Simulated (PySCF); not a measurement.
# C₄N₄RuS₂: ligand-field states, spin distribution

Aim: compute the ligand-field states, spin distribution of C₄N₄RuS₂.

Computed with PySCF 2.14.0 and routines of our own; the level stands in each step. Atoms count from 0.

## 1. The system as given

11 atoms, charge 0, states of the metal's open shell are computed; geometry from: model geometry, bond lengths from ionic radii.

## 2. Ligand-field states: state-averaged CASSCF

The job: settings as JSON, then the geometry in Å.

```
{"job": {"kind": "lf", "basis": {"metal": "x2c-TZVPall", "ligand": "x2c-SVPall"}, "nevpt": true}, "charge": 0, "metal": "Ru", "open_shell": "d4"}
Ru     0.000000     0.000000     0.000000
N      1.880000     0.000000     0.000000
C      3.050000     0.000000     0.000000
N     -1.880000     0.000000     0.000000
C     -3.050000     0.000000     0.000000
N      0.000000     1.880000     0.000000
C      0.000000     3.050000     0.000000
S      0.000000     4.680000     0.000000
N     -0.000000    -1.880000     0.000000
C     -0.000000    -3.050000     0.000000
S     -0.000000    -4.680000     0.000000
```

Method: state-averaged CASSCF of the metal d shell, SC-NEVPT2 on the averaged canonical orbitals, state-interaction spin-orbit coupling.

Started as:

```console
$ OMP_NUM_THREADS=1 python lf_run.py task.json out
```

The driver reads the jobs from task.json and runs them one after another.

Log:

```text
basis functions 211, electrons 128, active (4e, 5o)
stage 1: DIIS on the effective Fock matrix, level shift 0.30
cycle   1  E = -5691.5623659135  dE = -5.692e+03  max|g| = 1.348e+00
cycle   2  E = -5691.0125935802  dE =  5.498e-01  max|g| = 9.295e-01
cycle   3  E = -5692.8997415588  dE = -1.887e+00  max|g| = 9.491e-01
cycle   4  E = -5693.3777832375  dE = -4.780e-01  max|g| = 4.223e-01
cycle   5  E = -5693.5203795970  dE = -1.426e-01  max|g| = 2.788e-01
cycle   6  E = -5693.6314483998  dE = -1.111e-01  max|g| = 1.745e-01
cycle   7  E = -5693.7193399110  dE = -8.789e-02  max|g| = 1.035e-01
cycle   8  E = -5693.7404362273  dE = -2.110e-02  max|g| = 8.407e-02
cycle   9  E = -5693.7406488735  dE = -2.126e-04  max|g| = 7.078e-02
cycle  10  E = -5693.7395281662  dE =  1.121e-03  max|g| = 5.925e-02
cycle  11  E = -5693.7367264598  dE =  2.802e-03  max|g| = 8.661e-02
cycle  12  E = -5693.7344667377  dE =  2.260e-03  max|g| = 1.003e-01
cycle  13  E = -5693.7386442475  dE = -4.178e-03  max|g| = 9.017e-02
cycle  14  E = -5693.7426384423  dE = -3.994e-03  max|g| = 7.634e-02
cycle  15  E = -5693.7440519260  dE = -1.413e-03  max|g| = 7.222e-02
stage 2: quasi-Newton rotations from the point of smallest gradient
cycle  18  E = -5693.7476549504  dE = -8.127e-03  max|g| = 5.570e-02
cycle  19  E = -5693.7503553276  dE = -2.700e-03  max|g| = 1.166e-02
cycle  20  E = -5693.7507881709  dE = -4.328e-04  max|g| = 5.676e-03
cycle  21  E = -5693.7508920370  dE = -1.039e-04  max|g| = 5.295e-03
cycle  22  E = -5693.7509298664  dE = -3.783e-05  max|g| = 1.639e-03
cycle  23  E = -5693.7509411710  dE = -1.130e-05  max|g| = 6.962e-04
cycle  24  E = -5693.7509430730  dE = -1.902e-06  max|g| = 4.063e-04
cycle  25  E = -5693.7509434594  dE = -3.864e-07  max|g| = 1.770e-04
cycle  26  E = -5693.7509435301  dE = -7.076e-08  max|g| = 7.172e-05
cycle  27  E = -5693.7509435437  dE = -1.363e-08  max|g| = 4.178e-05
cycle  28  E = -5693.7509435462  dE = -2.456e-09  max|g| = 1.518e-05
cycle  29  E = -5693.7509435466  dE = -4.075e-10  max|g| = 5.778e-06
converged average energy = -5693.7509435466

 mult deg   label        CASSCF/cm-1   NEVPT2/cm-1
   5   1   5Ag                 0.0           0.0
   3   1   3B3g            14880.7        2874.0
   3   1   3B1g            14521.1        5361.3
   3   1   3B3g            14440.0        6222.1
   1   1   1B3g            21967.7        7353.4
   1   1   1Ag             20509.7        8077.1
   3   1   3B2g            14345.5        8334.0
   3   1   3Ag             12036.8        9099.4
   3   1   3B1g            18973.8        9418.0
   1   1   1B1g            21240.1        9652.6
   3   1   3B2g            15419.8       11315.8
   3   1   3Ag             14784.3       12053.0
   3   1   3Ag             14307.3       12183.6
   1   1   1Ag             28985.2       13318.5
   1   1   1B2g            19150.7       13522.2
   1   1   1B3g            19210.2       13593.3
   1   1   1Ag             18782.1       14414.4
   1   1   1Ag             18455.3       15219.6
   3   1   3B2g            19293.5       15599.4
   1   1   1B1g            25014.5       16013.9
   1   1   1B2g            24576.4       18162.9
   3   1   3B2g            24227.1       18982.4
   1   1   1B2g            23452.7       19448.9
   3   1   3B3g            22866.8       21258.5
   3   1   3B1g            25914.9       22263.2
   1   1   1Ag             26131.6       22941.0
   1   1   1B3g            29031.4       25034.0
   1   1   1B2g            32976.1       25165.0
   1   1   1Ag             34146.9       25352.8
   3   1   3B3g            27484.8       26117.4
   3   1   3B1g            28647.1       26948.1
   1   1   1B1g            29149.0       27638.8
   1   1   1Ag             40029.7       28394.0
   1   1   1B3g            35856.4       31001.8
   1   1   1B1g            41248.4       32205.1
   5   1   5B3g            48584.1       42263.8
   1   1   1Ag             53187.6       44795.1
   3   1   3B2g            60499.1       45975.0
   5   1   5B1g            45505.8       47152.7
   3   1   3B1g            62457.0       49600.2
   3   1   3Ag             61316.9       51041.5
   3   1   3B3g            59842.7       54041.1
   1   1   1B2g            67403.8       54369.4
   3   1   3B3g            61086.8       54955.0
   5   1   5B2g            53777.4       55529.1
   3   1   3B3g            64515.4       56103.1
   3   1   3B1g            57354.5       56135.7
   1   1   1B1g            66274.8       57546.7
   1   1   1Ag             70745.0       57576.2
   3   1   3B1g            59398.6       58777.9
   1   1   1B3g            65937.6       58866.2
   3   1   3B1g            61468.5       59189.9
   3   1   3B3g            63954.1       59757.9
   1   1   1B1g            65654.4       60872.2
   1   1   1B1g            67390.2       61841.6
   1   1   1B3g            72703.1       62697.6
   3   1   3B2g            66671.7       63960.7
   3   1   3B3g            69030.0       64105.9
   1   1   1B3g            69285.7       64423.4
   5   1   5Ag             59094.0       64756.0

spin-orbit levels / cm-1
      0.00  x1  5Ag 0.96
     21.36  x1  5Ag 0.97
     82.33  x1  5Ag 0.96
    141.06  x1  5Ag 0.99
    150.97  x1  5Ag 0.99
   2955.86  x1  3B3g 0.95
   3036.95  x1  3B3g 0.94
   3126.39  x1  3B3g 0.96
   5044.77  x1  3B1g 0.80 1B3g 0.18
   5452.07  x1  3B1g 0.79 3B3g 0.17
   5497.89  x1  3B1g 0.88 3B3g 0.09
   6282.04  x1  3B3g 0.73 3B1g 0.19 3B1g 0.05
   6335.48  x1  3B3g 0.82 3B1g 0.10 3B1g 0.07
   6501.03  x1  3B3g 0.98
   7625.89  x1  1Ag 0.52 3B2g 0.43
   7818.43  x1  1B3g 0.71 3B1g 0.18 3Ag 0.05
   8254.20  x1  3B2g 0.84 1B1g 0.14
   8563.20  x1  3B2g 0.96
   9095.00  x1  3B2g 0.54 1Ag 0.43
   9167.05  x1  3Ag 0.94 3B1g 0.03
   9287.54  x1  3Ag 0.98
   9336.41  x1  3Ag 0.81 3B1g 0.13 1B3g 0.03
   9593.07  x1  3B1g 0.79 3Ag 0.11 1B3g 0.04
   9724.69  x1  3B1g 0.88 3B3g 0.05
   9920.21  x1  3B1g 0.88 3B3g 0.07 3Ag 0.04
  10231.90  x1  1B1g 0.74 3B2g 0.15 3B2g 0.04
  11441.72  x1  3B2g 0.97
  11512.14  x1  3B2g 0.95 3Ag 0.04
  11636.20  x1  3B2g 0.93 1B1g 0.05
  12201.30  x1  3Ag 0.90 3B2g 0.04
```

Wall time 30 s (1 thread of Intel Xeon 6975P-C, shared host); peak memory 0.62 GiB.

Warnings kept with the result: strongly covalent, metal-shell active space is small for this complex.

Key values:

```csv
quantity,value
spin-orbit constant ζ,905 cm⁻¹
```

Powder susceptibility:

```csv
T (K),χT (cm³ K/mol),μ(eff)
2,0.268,1.46
5,0.667,2.31
10,1.237,3.15
20,1.853,3.85
30,2.147,4.14
50,2.452,4.43
75,2.639,4.59
100,2.735,4.68
150,2.823,4.75
200,2.860,4.78
250,2.879,4.80
300,2.890,4.81
```

## 3. Spin distribution: unrestricted DFT, spin states

The job, as its differences from that of step 2:

```diff
@@ -1,2 +1,2 @@
-{"job": {"kind": "lf", "basis": {"metal": "x2c-TZVPall", "ligand": "x2c-SVPall"}, "nevpt": true}, "charge": 0, "metal": "Ru", "open_shell": "d4"}
+{"job": {"kind": "spin", "xc": "BHandHLYP"}, "charge": 0, "metal": "Ru", "open_shell": "d4"}
 Ru     0.000000     0.000000     0.000000
```

Level: unrestricted DFT energies of the spin multiplicities at one geometry, beside CASSCF and NEVPT2 of the metal shell.

Log:

```text
multiplicity 5
final grid: 126520 points
cycle   1  E = -5698.5209920993  dE = -2.774e-02  |g| = 2.543e-01  |ddm| = 6.690e-01
cycle   2  E = -5698.3996382016  dE =  1.214e-01  |g| = 5.737e-01  |ddm| = 7.265e-01
cycle   3  E = -5698.5518726668  dE = -1.522e-01  |g| = 4.724e-02  |ddm| = 4.962e-01
cycle   4  E = -5698.5529859791  dE = -1.113e-03  |g| = 3.228e-02  |ddm| = 7.039e-02
cycle   5  E = -5698.5537406467  dE = -7.547e-04  |g| = 1.621e-02  |ddm| = 3.686e-02
cycle   6  E = -5698.5542903887  dE = -5.497e-04  |g| = 1.004e-02  |ddm| = 5.281e-02
cycle   7  E = -5698.5544730722  dE = -1.827e-04  |g| = 5.194e-03  |ddm| = 2.592e-02
cycle   8  E = -5698.5545700776  dE = -9.701e-05  |g| = 2.913e-03  |ddm| = 2.144e-02
cycle   9  E = -5698.5546242424  dE = -5.416e-05  |g| = 2.162e-03  |ddm| = 1.519e-02
cycle  10  E = -5698.5546676950  dE = -4.345e-05  |g| = 1.530e-03  |ddm| = 1.684e-02
cycle  11  E = -5698.5546894169  dE = -2.172e-05  |g| = 1.098e-03  |ddm| = 1.502e-02
cycle  12  E = -5698.5546952356  dE = -5.819e-06  |g| = 7.644e-04  |ddm| = 8.358e-03
cycle  13  E = -5698.5546963889  dE = -1.153e-06  |g| = 2.142e-04  |ddm| = 5.137e-03
cycle  14  E = -5698.5546964259  dE = -3.701e-08  |g| = 1.769e-04  |ddm| = 7.198e-04
converged SCF energy = -5698.5546964259
multiplicity 3
final grid: 126520 points
cycle   1  E = -5698.4988103395  dE = -3.675e-02  |g| = 2.701e-01  |ddm| = 5.934e-01
cycle   2  E = -5698.3943068025  dE =  1.045e-01  |g| = 6.104e-01  |ddm| = 5.484e-01
cycle   3  E = -5698.5148608309  dE = -1.206e-01  |g| = 1.375e-01  |ddm| = 4.693e-01
cycle   4  E = -5698.5239404443  dE = -9.080e-03  |g| = 5.254e-02  |ddm| = 1.604e-01
cycle   5  E = -5698.5265585288  dE = -2.618e-03  |g| = 2.082e-02  |ddm| = 6.171e-02
cycle   6  E = -5698.5277728848  dE = -1.214e-03  |g| = 2.023e-02  |ddm| = 3.999e-02
cycle   7  E = -5698.5289051066  dE = -1.132e-03  |g| = 1.993e-02  |ddm| = 3.568e-02
cycle   8  E = -5698.5257810077  dE =  3.124e-03  |g| = 1.996e-02  |ddm| = 1.027e-01
cycle   9  E = -5698.5194256620  dE =  6.355e-03  |g| = 4.308e-02  |ddm| = 3.083e-01
cycle  10  E = -5698.5200113742  dE = -5.857e-04  |g| = 2.224e-02  |ddm| = 2.754e-02
[... 20 cycles left out ...]
cycle  31  E = -5698.5198679547  dE =  3.551e-04  |g| = 3.988e-03  |ddm| = 8.951e-02
cycle  32  E = -5698.5194393224  dE =  4.286e-04  |g| = 5.015e-03  |ddm| = 1.090e-01
cycle  33  E = -5698.5199693680  dE = -5.300e-04  |g| = 3.805e-03  |ddm| = 1.384e-01
cycle  34  E = -5698.5199965716  dE = -2.720e-05  |g| = 3.655e-03  |ddm| = 7.181e-03
cycle  35  E = -5698.5199939024  dE =  2.669e-06  |g| = 3.895e-03  |ddm| = 8.082e-04
cycle  36  E = -5698.5200346320  dE = -4.073e-05  |g| = 4.078e-03  |ddm| = 1.077e-02
cycle  37  E = -5698.5197182958  dE =  3.163e-04  |g| = 3.265e-03  |ddm| = 9.308e-02
cycle  38  E = -5698.5197374148  dE = -1.912e-05  |g| = 3.136e-03  |ddm| = 5.499e-03
cycle  39  E = -5698.5199138060  dE = -1.764e-04  |g| = 2.752e-03  |ddm| = 5.314e-02
cycle  40  E = -5698.5199899429  dE = -7.614e-05  |g| = 3.027e-03  |ddm| = 2.194e-02
SCF not converged, last energy = -5698.5199899429
restart with level shift 0.25
final grid: 126520 points
cycle   1  E = -5698.5086678654  dE = -4.660e-02  |g| = 1.993e-01  |ddm| = 5.004e-01
cycle   2  E = -5698.5085051017  dE =  1.628e-04  |g| = 2.184e-01  |ddm| = 2.517e-01
cycle   3  E = -5698.5220582096  dE = -1.355e-02  |g| = 3.503e-02  |ddm| = 1.511e-01
cycle   4  E = -5698.5234985587  dE = -1.440e-03  |g| = 2.058e-02  |ddm| = 5.052e-02
cycle   5  E = -5698.5244189148  dE = -9.204e-04  |g| = 1.502e-02  |ddm| = 3.297e-02
cycle   6  E = -5698.5253649891  dE = -9.461e-04  |g| = 1.492e-02  |ddm| = 3.434e-02
cycle   7  E = -5698.5261785220  dE = -8.135e-04  |g| = 1.478e-02  |ddm| = 2.847e-02
cycle   8  E = -5698.5264695564  dE = -2.910e-04  |g| = 1.621e-02  |ddm| = 1.144e-02
cycle   9  E = -5698.5268134888  dE = -3.439e-04  |g| = 1.736e-02  |ddm| = 1.226e-02
cycle  10  E = -5698.5270696303  dE = -2.561e-04  |g| = 1.773e-02  |ddm| = 8.741e-03
...
cycle  51  E = -5698.5198677524  dE =  5.243e-06  |g| = 2.026e-03  |ddm| = 1.791e-03
cycle  52  E = -5698.5198539318  dE =  1.382e-05  |g| = 2.271e-03  |ddm| = 4.139e-03
cycle  53  E = -5698.5198542502  dE = -3.184e-07  |g| = 1.897e-03  |ddm| = 9.136e-04
cycle  54  E = -5698.5196927365  dE =  1.615e-04  |g| = 6.745e-03  |ddm| = 4.162e-02
cycle  55  E = -5698.5197045667  dE = -1.183e-05  |g| = 3.014e-03  |ddm| = 6.929e-03
cycle  56  E = -5698.5197244841  dE = -1.992e-05  |g| = 1.996e-03  |ddm| = 5.548e-03
cycle  57  E = -5698.5198140302  dE = -8.955e-05  |g| = 3.669e-03  |ddm| = 2.979e-02
cycle  58  E = -5698.5198752266  dE = -6.120e-05  |g| = 2.988e-03  |ddm| = 1.821e-02
cycle  59  E = -5698.5198905359  dE = -1.531e-05  |g| = 1.756e-03  |ddm| = 4.568e-03
cycle  60  E = -5698.5198883545  dE =  2.181e-06  |g| = 1.780e-03  |ddm| = 2.245e-03
SCF not converged, last energy = -5698.5198883545
```

Wall time 3.7 min (1 thread of Intel Xeon 6975P-C, shared host); peak memory 1 GiB.

Why it failed: The job runs 3 SCFs, and not all converged: the worst ends at a gradient of 3.0e-03 after 40 cycles. The remedy is to start from other orbitals (another state, or a smaller basis): the driver's own restarts with a level shift or a second-order solver have failed already. Numbers from the part that failed are no properties of the molecule.

## 4. Ligand-field states: state-averaged CASSCF (avg hs)

The job, as its differences from that of step 3:

```diff
@@ -1,2 +1,2 @@
-{"job": {"kind": "spin", "xc": "BHandHLYP"}, "charge": 0, "metal": "Ru", "open_shell": "d4"}
+{"job": {"kind": "lf", "basis": {"metal": "x2c-TZVPall", "ligand": "x2c-SVPall"}, "nevpt": true, "avg": "hs"}, "charge": 0, "metal": "Ru", "open_shell": "d4"}
 Ru     0.000000     0.000000     0.000000
```

Method: state-averaged CASSCF of the metal d shell, SC-NEVPT2 on the averaged canonical orbitals, state-interaction spin-orbit coupling.

Log:

```text
basis functions 211, electrons 128, active (4e, 5o)
stage 1: DIIS on the effective Fock matrix, level shift 0.30
cycle   1  E = -5691.6103657450  dE = -5.692e+03  max|g| = 1.348e+00
cycle   2  E = -5691.1923226089  dE =  4.180e-01  max|g| = 8.912e-01
cycle   3  E = -5693.1595610886  dE = -1.967e+00  max|g| = 8.721e-01
cycle   4  E = -5693.1018337270  dE =  5.773e-02  max|g| = 4.070e-01
cycle   5  E = -5693.2837350310  dE = -1.819e-01  max|g| = 4.884e-01
cycle   6  E = -5693.4602085988  dE = -1.765e-01  max|g| = 2.790e-01
cycle   7  E = -5693.5443496295  dE = -8.414e-02  max|g| = 2.241e-01
cycle   8  E = -5693.5826681639  dE = -3.832e-02  max|g| = 1.119e-01
cycle   9  E = -5693.5948905829  dE = -1.222e-02  max|g| = 6.874e-02
cycle  10  E = -5693.6013435112  dE = -6.453e-03  max|g| = 4.079e-02
cycle  11  E = -5693.6034184887  dE = -2.075e-03  max|g| = 4.407e-02
...
cycle  45  E = -5693.8358950238  dE = -3.749e-04  max|g| = 4.315e-03
cycle  46  E = -5693.8359936991  dE = -9.868e-05  max|g| = 2.371e-03
cycle  47  E = -5693.8360306030  dE = -3.690e-05  max|g| = 1.185e-03
cycle  48  E = -5693.8360354635  dE = -4.861e-06  max|g| = 5.540e-04
cycle  49  E = -5693.8360365337  dE = -1.070e-06  max|g| = 3.532e-04
cycle  50  E = -5693.8360368506  dE = -3.169e-07  max|g| = 1.725e-04
cycle  51  E = -5693.8360369314  dE = -8.078e-08  max|g| = 8.703e-05
cycle  52  E = -5693.8360369487  dE = -1.732e-08  max|g| = 4.054e-05
cycle  53  E = -5693.8360369525  dE = -3.804e-09  max|g| = 1.653e-05
cycle  54  E = -5693.8360369533  dE = -7.794e-10  max|g| = 1.156e-05
cycle  55  E = -5693.8360369535  dE = -2.174e-10  max|g| = 4.758e-06
converged average energy = -5693.8360369535

 mult deg   label        CASSCF/cm-1   NEVPT2/cm-1
   3   1   3B3g                0.0           0.0
   5   1   5Ag            -15315.8        1307.5
   1   1   1Ag              6401.5        8932.4
   1   1   1B3g             8210.5        9845.9
   3   2   3H                 75.9       10271.6
   3   1   3Ag             -2837.0       10393.1
   3   1   3B2g               -7.5       10559.4
   1   1   1B1g             7404.5       11385.6
   3   1   3B2g              995.3       11445.2
   3   1   3B1g             4715.2       12201.9
   3   1   3B3g              650.6       12695.8
   3   1   3Ag               939.7       14025.9
   1   1   1B2g             4892.5       15153.2
   1   1   1B3g             5229.6       15286.0
   1   1   1Ag              4847.4       16112.8
   1   1   1Ag             15268.0       16469.3
   1   1   1Ag              4413.1       17174.3
   3   1   3B2g             5764.9       18013.6
   1   1   1B1g            11197.7       18667.6
   3   1   3B2g            10840.0       20102.5
   1   1   1B2g             9483.4       20254.9
   1   1   1B2g            11555.7       20639.6
   3   1   3B3g             9191.8       22944.9
   3   1   3B1g            12662.0       23967.9
   1   1   1Ag             13697.2       24360.6
   1   1   1B3g            15602.0       26460.1
   1   1   1Ag             21252.4       26715.2
   1   1   1B2g            20142.6       26916.6
   3   1   3B3g            14152.2       27721.6
   3   1   3B1g            14718.3       28264.5
   1   1   1B1g            15778.1       29080.4
   1   1   1Ag             27125.0       30541.0
   1   1   1B3g            23287.9       33111.0
   1   1   1B1g            28763.1       34093.6
   5   1   5B3g            32822.1       42759.5
   1   1   1Ag             41150.6       46150.2
   3   1   3B2g            45546.4       48437.7
   5   1   5B1g            30848.6       49317.7
   3   1   3Ag             46709.2       52634.9
   3   1   3B1g            47451.8       53324.3
   3   1   3B3g            45242.5       56120.8
   3   1   3B3g            46554.8       56436.7
   1   1   1B2g            53025.2       56783.9
   3   1   3B3g            50210.5       57298.0
   1   1   1B1g            51466.2       57301.4
   5   1   5B2g            39029.2       57470.4
   3   1   3B1g            42983.6       57911.6
   1   1   1Ag             56645.6       59560.3
   3   1   3B1g            47734.6       60307.9
   3   1   3B1g            45577.8       61155.3
   3   1   3B3g            49655.5       61285.5
   1   1   1B3g            51588.9       61386.9
   1   1   1B1g            52323.6       64156.8
   1   1   1B3g            59035.8       64676.4
   3   1   3B2g            52373.8       65389.5
   5   1   5Ag             44157.2       65660.6
   1   1   1B1g            53607.8       65690.7
   1   1   1B3g            55314.0       66005.1
   3   1   3B3g            55005.3       66661.7
   3   1   3B2g            51334.5       67102.8

spin-orbit levels / cm-1
      0.00  x1  3B3g 0.81 5Ag 0.18
    152.02  x1  3B3g 0.83 5Ag 0.16
    205.62  x1  3B3g 0.83 5Ag 0.16
   1751.27  x1  5Ag 0.99
   1764.78  x1  5Ag 0.99
   2036.16  x1  5Ag 0.82 3B3g 0.16
   2160.82  x1  5Ag 0.83 3B3g 0.16
   2188.47  x1  5Ag 0.82 3B3g 0.17
   8995.23  x1  1Ag 0.81 3B2g 0.14
   9009.85  x1  1B3g 0.53 3H 0.38 3Ag 0.06
  10413.58  x1  3B2g 0.46 1B1g 0.31 3H 0.17
  10643.68  x1  3H 0.98
  10677.92  x1  3H 0.86 3B2g 0.13
  10769.65  x1  3Ag 0.94
  10834.10  x1  3H 0.48 3Ag 0.41 3B2g 0.09
  10847.76  x1  3Ag 0.49 3H 0.48
  10852.36  x1  3H 0.96
  10927.61  x1  3Ag 0.57 3H 0.32 3B2g 0.09
  10996.75  x1  3H 0.59 3Ag 0.33 3B2g 0.04
  11095.14  x1  3B2g 0.89 3Ag 0.04 3B1g 0.03
  11365.16  x1  3B2g 0.82 1Ag 0.14
  11675.90  x1  1B3g 0.32 3B2g 0.24 3H 0.24
  11914.39  x1  3B2g 0.69 3B1g 0.13 3H 0.12
  11997.87  x1  3B2g 0.73 1B1g 0.10 3B2g 0.08
  12071.79  x1  1B1g 0.31 3B2g 0.25 3B2g 0.25
  12128.12  x1  3B2g 0.62 3H 0.26 1B3g 0.08
  12479.55  x1  3B1g 0.69 3B3g 0.28
  12487.69  x1  3B1g 0.57 3B3g 0.24 3B2g 0.13
  12754.49  x1  3B1g 0.81 3B2g 0.05 1B3g 0.04
  13396.49  x1  3B3g 0.70 3B1g 0.23
```

Wall time 45 s (1 thread of Intel Xeon 6975P-C, shared host); peak memory 0.65 GiB.

Warnings kept with the result: strongly covalent, metal-shell active space is small for this complex.

In short:

```csv
quantity,value
spin-orbit constant ζ,942 cm⁻¹
```

Powder susceptibility:

```csv
T (K),χT (cm³ K/mol),μ(eff)
2,0.021,0.41
20,0.207,1.29
100,0.882,2.65
300,1.208,3.11
```

(Part 1 of 2 ends here.)
